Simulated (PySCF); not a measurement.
# C₄H₃BrGe: magnetic properties

Aim: compute the magnetic properties of C₄H₃BrGe (`C#CC#[C][GeH2][Br]`).

Programs: PySCF 2.14.0, with routines of our own; each step states its level. All values are computed. Atoms count from 0.

## Step 1: The system as given

9 atoms, charge 0, multiplicity 1; geometry from: GFN2-xTB.

## Step 2: Magnetic properties: GIAO HF/pcSseg-1

Job settings and geometry (Å):

```
{"job": {"kind": "mag", "xc": "HF", "basis": "pcSseg-1", "isotopologues": 2}, "charge": 0, "multiplicity": 1}
C      3.349736     0.209378    -0.692447
C      2.170805     0.105947    -0.465171
C      0.843065    -0.008273    -0.206773
C     -0.346569    -0.125518     0.008667
Ge    -2.190336    -0.244292     0.410002
Br    -2.619006     1.209464     2.106490
H      4.375711     0.299520    -0.889993
H     -3.024636     0.182430    -0.767424
H     -2.545210    -1.622662     0.898707
```

With the program's defaults for keys left out, this is: GIAO HF/pcSseg-1 magnetisability, rotational g tensor and spin-rotation constants, non-relativistic, gas phase.

Run with:

```console
$ OMP_NUM_THREADS=1 python excited_run.py task.json out
```

The driver reads the jobs from task.json and runs them one after another.

Output:

```text
final grid: 87064 points
cycle   1  E = -4800.2589459380  dE = -7.639e-01  |g| = 7.177e-01  |ddm| = 3.583e+00
cycle   2  E = -4800.3369520757  dE = -7.801e-02  |g| = 3.554e-01  |ddm| = 8.413e-01
cycle   3  E = -4800.3500034002  dE = -1.305e-02  |g| = 8.160e-02  |ddm| = 2.961e-01
cycle   4  E = -4800.3513552088  dE = -1.352e-03  |g| = 1.905e-02  |ddm| = 1.119e-01
cycle   5  E = -4800.3514714175  dE = -1.162e-04  |g| = 6.109e-03  |ddm| = 4.144e-02
cycle   6  E = -4800.3514816349  dE = -1.022e-05  |g| = 2.449e-03  |ddm| = 9.584e-03
cycle   7  E = -4800.3514836553  dE = -2.020e-06  |g| = 5.812e-04  |ddm| = 3.287e-03
cycle   8  E = -4800.3514838722  dE = -2.169e-07  |g| = 2.873e-04  |ddm| = 1.526e-03
cycle   9  E = -4800.3514839172  dE = -4.499e-08  |g| = 1.113e-04  |ddm| = 4.802e-04
cycle  10  E = -4800.3514839361  dE = -1.890e-08  |g| = 6.854e-05  |ddm| = 2.686e-04
cycle  11  E = -4800.3514839468  dE = -1.074e-08  |g| = 3.879e-05  |ddm| = 2.305e-04
cycle  12  E = -4800.3514839501  dE = -3.313e-09  |g| = 1.688e-05  |ddm| = 1.370e-04
cycle  13  E = -4800.3514839508  dE = -6.821e-10  |g| = 5.177e-06  |ddm| = 7.920e-05
converged SCF energy = -4800.3514839508

Magnetisability tensor (1e-30 J/T^2)
    -1648.35       -6.55       42.39
       -6.55    -1501.49      -25.27
       42.39      -25.27    -1516.03
isotropic -1555.29   principal values   -1660.77  -1528.66  -1476.44
isotropic susceptibility -93.662 1e-6 cm^3/mol

Inertial axes            a          b          c
rot. const./GHz      3.2377     0.5920     0.5036
chi total           -99.609    -92.463    -88.913
chi diamagnetic    -426.621  -1934.903  -2225.695
chi paramagnetic    327.012   1842.441   2136.782
quadrupole/D A       11.682     -3.242     -8.441
g nuclear            0.4874     0.5110     0.5043
g electronic        -0.4974    -0.5124    -0.5056
g total             -0.0100    -0.0014    -0.0013

Spin-rotation constants (kHz, H = +C I.J)
atom  isotope        aa         bb         cc
  5   79Br        0.596      0.166      0.265
  6     1H       -0.026     -0.059     -0.059
  7     1H       -0.288     -0.036      0.000
  8     1H       -0.288     -0.036      0.000
  0    13C*       0.197      0.168      0.161
  1    13C*       0.095      0.164      0.160
  2    13C*       0.313      0.200      0.185
  3    13C*       0.066      0.172      0.179
  4   73Ge*      -0.802     -0.141     -0.128
* in the singly substituted isotopologue

Isotopologues: g along a, b, c
2H    at 6,7,8             -0.0095    -0.0013    -0.0013
13C   at 0                 -0.0100    -0.0013    -0.0013
```

Wall time 16 s (1 thread of Arm Neoverse V1, shared host); peak memory 0.8 GiB.

In short:

```csv
quantity,value
magnetisability,-1555·10⁻³⁰ J/T²
molar susceptibility,-93.7·10⁻⁶ cm³/mol
"rotational g (a, b, c)","-0.0100, -0.0014, -0.0013"
```

## Step 3: Magnetic properties: GIAO LC-wPBE/def2-SVP

Settings changed since step 2:

```diff
@@ -1,2 +1,2 @@
-{"job": {"kind": "mag", "xc": "HF", "basis": "pcSseg-1", "isotopologues": 2}, "charge": 0, "multiplicity": 1}
+{"job": {"kind": "mag", "xc": "LC-wPBE", "basis": "def2-SVP"}, "charge": 0, "multiplicity": 1}
 C      3.349736     0.209378    -0.692447
```

Level: GIAO LC-wPBE/def2-SVP magnetisability, rotational g tensor and spin-rotation constants, non-relativistic, gas phase.

Output:

```text
coarse grid: 42888 points
cycle   1  E = -4803.7817824031  dE = -7.510e-01  |g| = 5.647e-01  |ddm| = 3.947e+00
cycle   2  E = -4803.8201510556  dE = -3.837e-02  |g| = 4.840e-01  |ddm| = 1.116e+00
cycle   3  E = -4803.8478540296  dE = -2.770e-02  |g| = 5.396e-02  |ddm| = 5.176e-01
cycle   4  E = -4803.8484350697  dE = -5.810e-04  |g| = 1.935e-02  |ddm| = 1.004e-01
cycle   5  E = -4803.8485295052  dE = -9.444e-05  |g| = 1.182e-02  |ddm| = 4.160e-02
cycle   6  E = -4803.8485657479  dE = -3.624e-05  |g| = 2.218e-03  |ddm| = 1.246e-02
cycle   7  E = -4803.8485679457  dE = -2.198e-06  |g| = 6.668e-04  |ddm| = 5.043e-03
final grid: 87064 points
cycle   8  E = -4803.8485733902  dE = -3.554e-07  |g| = 7.037e-04  |ddm| = 2.252e-03
cycle   9  E = -4803.8485732114  dE =  1.788e-07  |g| = 8.580e-04  |ddm| = 1.308e-03
cycle  10  E = -4803.8485733922  dE = -1.808e-07  |g| = 8.035e-05  |ddm| = 6.772e-04
cycle  11  E = -4803.8485734885  dE = -9.630e-08  |g| = 6.120e-05  |ddm| = 2.115e-04
cycle  12  E = -4803.8485734910  dE = -2.561e-09  |g| = 2.223e-05  |ddm| = 1.230e-04
cycle  13  E = -4803.8485734916  dE = -5.857e-10  |g| = 9.150e-06  |ddm| = 5.669e-05
converged SCF energy = -4803.8485734916

Magnetisability tensor (1e-30 J/T^2)
    -1596.72       -6.34       44.34
       -6.34    -1447.56      -29.31
       44.34      -29.31    -1463.36
isotropic -1502.55   principal values   -1610.16  -1478.66  -1418.83
isotropic susceptibility -90.485 1e-6 cm^3/mol

Inertial axes            a          b          c
rot. const./GHz      3.2377     0.5920     0.5036
chi total           -96.612    -89.400    -85.444
chi diamagnetic    -422.527  -1932.017  -2223.062
chi paramagnetic    325.914   1842.617   2137.618
quadrupole/D A       10.170     -2.701     -7.470
g nuclear            0.4874     0.5110     0.5043
g electronic        -0.4957    -0.5124    -0.5058
g total             -0.0083    -0.0014    -0.0015

Spin-rotation constants (kHz, H = +C I.J)
atom  isotope        aa         bb         cc
  5   79Br        0.889      0.218      0.336
  6     1H       -0.031     -0.060     -0.060
  7     1H       -0.281     -0.035      0.001
  8     1H       -0.281     -0.035      0.001
  0    13C*       0.167      0.155      0.149
  1    13C*       0.107      0.155      0.151
  2    13C*       0.270      0.182      0.170
  3    13C*       0.092      0.164      0.167
  4   73Ge*      -0.827     -0.138     -0.128
* in the singly substituted isotopologue
```

Run time: 30 s. Hardware: 1 thread of Arm Neoverse V1, shared host; peak memory 0.78 GiB.

From this job:

```csv
quantity,value
magnetisability,-1503·10⁻³⁰ J/T²
molar susceptibility,-90.5·10⁻⁶ cm³/mol
"rotational g (a, b, c)","-0.0083, -0.0014, -0.0015"
```

## Step 4: Magnetic properties: common gauge origin BP86/def2-SVPD

Settings changed since step 3:

```diff
@@ -1,2 +1,2 @@
-{"job": {"kind": "mag", "xc": "LC-wPBE", "basis": "def2-SVP"}, "charge": 0, "multiplicity": 1}
+{"job": {"kind": "mag", "xc": "BP86", "basis": "def2-SVPD", "gauge": [0, 0, 0]}, "charge": 0, "multiplicity": 1}
 C      3.349736     0.209378    -0.692447
```

With the program's defaults for keys left out, this is: common gauge origin BP86/def2-SVPD magnetisability, rotational g tensor and spin-rotation constants, non-relativistic, gas phase.

Output:

```text
coarse grid: 42888 points
cycle   1  E = -4805.0682325446  dE = -9.096e-01  |g| = 7.201e-01  |ddm| = 2.699e+01
cycle   2  E = -4804.9720980630  dE =  9.613e-02  |g| = 9.924e-01  |ddm| = 7.697e+00
cycle   3  E = -4805.1406750111  dE = -1.686e-01  |g| = 2.292e-01  |ddm| = 3.524e+00
cycle   4  E = -4805.1511304971  dE = -1.046e-02  |g| = 1.222e-01  |ddm| = 6.043e-01
cycle   5  E = -4805.1546396902  dE = -3.509e-03  |g| = 2.353e-02  |ddm| = 2.304e-01
cycle   6  E = -4805.1547342866  dE = -9.460e-05  |g| = 1.412e-02  |ddm| = 6.926e-02
cycle   7  E = -4805.1547776914  dE = -4.340e-05  |g| = 9.254e-03  |ddm| = 2.974e-02
cycle   8  E = -4805.1548025855  dE = -2.489e-05  |g| = 7.960e-04  |ddm| = 1.903e-02
cycle   9  E = -4805.1548027561  dE = -1.706e-07  |g| = 1.724e-04  |ddm| = 4.136e-03
final grid: 87064 points
cycle  10  E = -4805.1548040248  dE = -2.481e-08  |g| = 3.363e-04  |ddm| = 6.791e-03
cycle  11  E = -4805.1548038409  dE =  1.840e-07  |g| = 1.010e-03  |ddm| = 2.113e-03
cycle  12  E = -4805.1548040521  dE = -2.112e-07  |g| = 1.316e-04  |ddm| = 1.637e-03
cycle  13  E = -4805.1548040561  dE = -4.002e-09  |g| = 4.106e-05  |ddm| = 3.286e-04
cycle  14  E = -4805.1548040565  dE = -4.147e-10  |g| = 1.474e-05  |ddm| = 8.311e-05
converged SCF energy = -4805.1548040565

Magnetisability tensor (1e-30 J/T^2)
    -7500.46    -1349.95    -3951.16
    -1349.95   -14263.23     2441.05
    -3951.16     2441.05   -12382.32
isotropic -11382.00   principal values  -16160.19 -13288.68  -4697.13
isotropic susceptibility -685.440 1e-6 cm^3/mol

Inertial axes            a          b          c
rot. const./GHz      3.2377     0.5920     0.5036
chi total          -291.132   -791.999   -973.189
chi diamagnetic    -423.743  -1933.692  -2224.807
chi paramagnetic    132.611   1141.693   1251.617
quadrupole/D A        9.612     -2.481     -7.131
g nuclear            0.4874     0.5110     0.5043
g electronic        -0.2017    -0.3175    -0.2961
g total              0.2857     0.1935     0.2081

Spin-rotation constants (kHz, H = +C I.J)
atom  isotope        aa         bb         cc
  5   79Br        1.378      0.338      0.483
  6     1H        0.099      0.382      0.336
  7     1H        0.885     -0.116      0.106
  8     1H        0.888     -0.116      0.106
  0    13C*       0.180      0.200      0.185
  1    13C*       0.063      0.100      0.095
  2    13C*       0.176      0.092      0.076
  3    13C*      -0.092      0.032      0.024
  4   73Ge*      -0.845     -0.140     -0.127
* in the singly substituted isotopologue
```

It took 22 s on 1 thread of Arm Neoverse V1, shared host; peak memory 0.68 GiB.

A normal end doesn't make this result sound: a common gauge origin replaces GIAOs, so the magnetic properties depend on where the origin lies.

## Step 5: The levels compared

```csv
level,ξ (10⁻³⁰ J/T²),g(a),g(b),gap (eV),functions,time
GIAO HF/pcSseg-1,-1555,-0.0100,-0.0014,12.05,165,16 s
GIAO LC-wPBE/def2-SVP,-1503,-0.0083,-0.0014,10.92,135,30 s
```

## Step 6: Results

```
                                         quantity                               value
       magnetisability (step 2, GIAO HF/pcSseg-1)                    -1555·10⁻³⁰ J/T²
  molar susceptibility (step 2, GIAO HF/pcSseg-1)                  -93.7·10⁻⁶ cm³/mol
rotational g (a, b, c) (step 2, GIAO HF/pcSseg-1)           -0.0100, -0.0014, -0.0013
                  magnetisability over the levels           -1555 to -1503·10⁻³⁰ J/T²
                                             runs  0 failed, 1 ended on unsound input
```

**Reading.** Steps that list no spin-orbit terms leave them out, which matters at and beside the heavy atoms. The magnetisability spreads by 3.4 % over 2 levels, from GIAO HF/pcSseg-1 (16 s) to GIAO LC-wPBE/def2-SVP (30 s); the runs took 16 s to 30 s. Two levels can agree by chance, so this spread shows no convergence. Vibrational averaging and real surroundings are missing from these values.
